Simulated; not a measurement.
# CaHg: a line through an energy map

Program: an electronic-structure code. Level of theory: DFT PBE, scalar-relativistic, plane waves, PAW. These are calculated values, not measurements.

### 1 The structure to begin with

The structure is cubic, space group Pm-3m (No. 221). Conventional cell: a = 3.800 Å, b = 3.800 Å, c = 3.800 Å, α = 90.00°, β = 90.00°, γ = 90.00°. Ca (site symmetry m-3m) is surrounded by 8 Hg at 3.29 Å. Hg (site symmetry m-3m) is surrounded by 8 Ca at 3.29 Å.

As a file:

```xyz
2
Lattice="3.7995 0.0000 0.0000 0.0000 3.7995 0.0000 0.0000 0.0000 3.7995" Properties=species:S:1:pos:R:3 pbc="T T T"
Ca    0.0000    0.0000    0.0000
Hg    1.8998    1.8998    1.8998
```

It goes back to a database entry, which need not be the stable form.

This cell was relaxed beforehand with the same method: volume 27.43 Å³/atom, gap on the mesh none (metal).

### 2 The scan

The energy is mapped over two homogeneous strains (x along [1 0 0], y along [0 1 0], z along [0 0 1] of the conventional cell).

- strain +e along x and -e along y: 5 values from −7.0 to 7.0 %
- strain +e along z and -e/2 along x and y: 5 values from −11.0 to 11.0 %

Nothing else is relaxed (symmetry fixes all fractional coordinates). Energies count from the relaxed crystal. Points are written as (first, second).

### 3 The run at (−7.0 %, −11.0 %)

The input, input.yaml:

```yaml
crystal:
  lattice:
    - [3.742512151, 0.0, 0.0]
    - [0.0, 4.274442812, 0.0]
    - [0.0, 0.0, 3.3815592024]
  atoms:
    - { symbol: Ca, position: [0.0, 0.0, 0.0] }
    - { symbol: Hg, position: [0.5, 0.5, 0.5] }
basis:
  ecutwfc: 420
kpoints:
  mp_grid: { grid: [12, 12, 12] }
hamiltonian:
  xc: pbe
scf:
  occupations: { method: gaussian, width: 0.15 }
output:
  forces: true
  stress: true
  eigenvalues: true
```

Launch:

```bash
$ dft run input.yaml --threads 1 --pin off --max-ram 2048MiB --backend cpu --events-out ev --progress --plain --runs-dir out
```

What time and memory should one allow on 1 thread of Arm Neoverse V1, shared host?

About 16 s, with a peak of 0.52 GiB.
